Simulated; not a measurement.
# NbCSeS: the cost of one run

Method: DFT PBE+D3(BJ), scalar-relativistic, plane waves, PAW.

29 further runs of the same task are left out: 29 set aside as unsound or not needed.

## Step 1: The system as given

It takes space group Cm (No. 8, monoclinic). Conventional cell: a = 5.850 Å, b = 3.377 Å, c = 20.243 Å, α = 90.00°, β = 90.00°, γ = 90.00°. Around Nb (site symmetry m) lie 3 S at 2.46 Å and 3 Se at 2.61 Å. S (site symmetry m) has 1 C at 1.91 Å and 3 Nb at 2.46 Å as nearest neighbours. Se (site symmetry m) has 3 Nb at 2.61 Å as nearest neighbours. Around C (site symmetry m) lie 1 S at 1.91 Å.

Coordinates:

```
Nb S Se C
1.0
     3.37737    0.00000    0.00000
    -1.68868    2.92489    0.00000
     0.00000    0.00000   20.24271
Nb S Se C
1 1 1 1
Direct
  0.00000 0.00000 0.28331
  0.33333 0.66667 0.35779
  0.33333 0.66667 0.19760
  0.11111 0.88889 0.42695
```

This is the geometry of the first run shown, built on a cell relaxed beforehand with the same method.

## Step 2: The scan

Atoms count from 1 in the order of the input.

C is moved along a line over the surface and along the normal, above a rigid substrate.

First coordinate, position of C4 along the long diagonal of the hexagonal surface cell, from above S2: 9 values from 0.00 to 5.20 Å, periodic. Second coordinate, height of C4 above the plane of S2: 8 values from −0.30 to 3.57 Å.

Nothing else is relaxed. Points are written as (first, second).

## Step 3: The run at (4.55 Å, 1.40 Å)

A dipole layer in the vacuum cancels the field that periodic copies would set up if the slab's two faces differ.

File input.yaml:

```yaml
crystal:
  lattice:
    - [3.3773692121, 0.0, 0.0]
    - [-1.688684606, 2.9248875357, 0.0]
    - [0.0, 0.0, 20.2427109261]
  atoms:
    - { symbol: Nb, position: [0.0, 0.0, 0.2833078999] }
    - { symbol: S, position: [0.3333333333, 0.6666666667, 0.3577935264] }
    - { symbol: Se, position: [0.3333333333, 0.6666666667, 0.1976019919] }
    - { symbol: C, position: [1.1111111111, -0.1111111111, 0.4269542236], spin: 2.0 }
basis:
  ecutwfc: 420
kpoints:
  mp_grid: { grid: [9, 9, 1] }
hamiltonian:
  xc: pbe
  dispersion: d3bj
scf:
  occupations: { method: gaussian, width: 0.1 }
output:
  forces: true
  eigenvalues: true
  populations: true
magnetization:
  spin_polarized: true
efield:
  axis: 3
  dipole_correction: true
  ramp_width: 0.04
```

Launch:

```
dft run input.yaml --threads 1 --pin off --max-ram 3072MiB --backend cpu --events-out ev --progress --plain --runs-dir out
```

**Question.** How long does this run take on 1 thread of Intel Xeon Platinum 8488C (Sapphire Rapids), shared host, and how much memory does it need?

About 25 s, with a peak of 0.6 GiB.
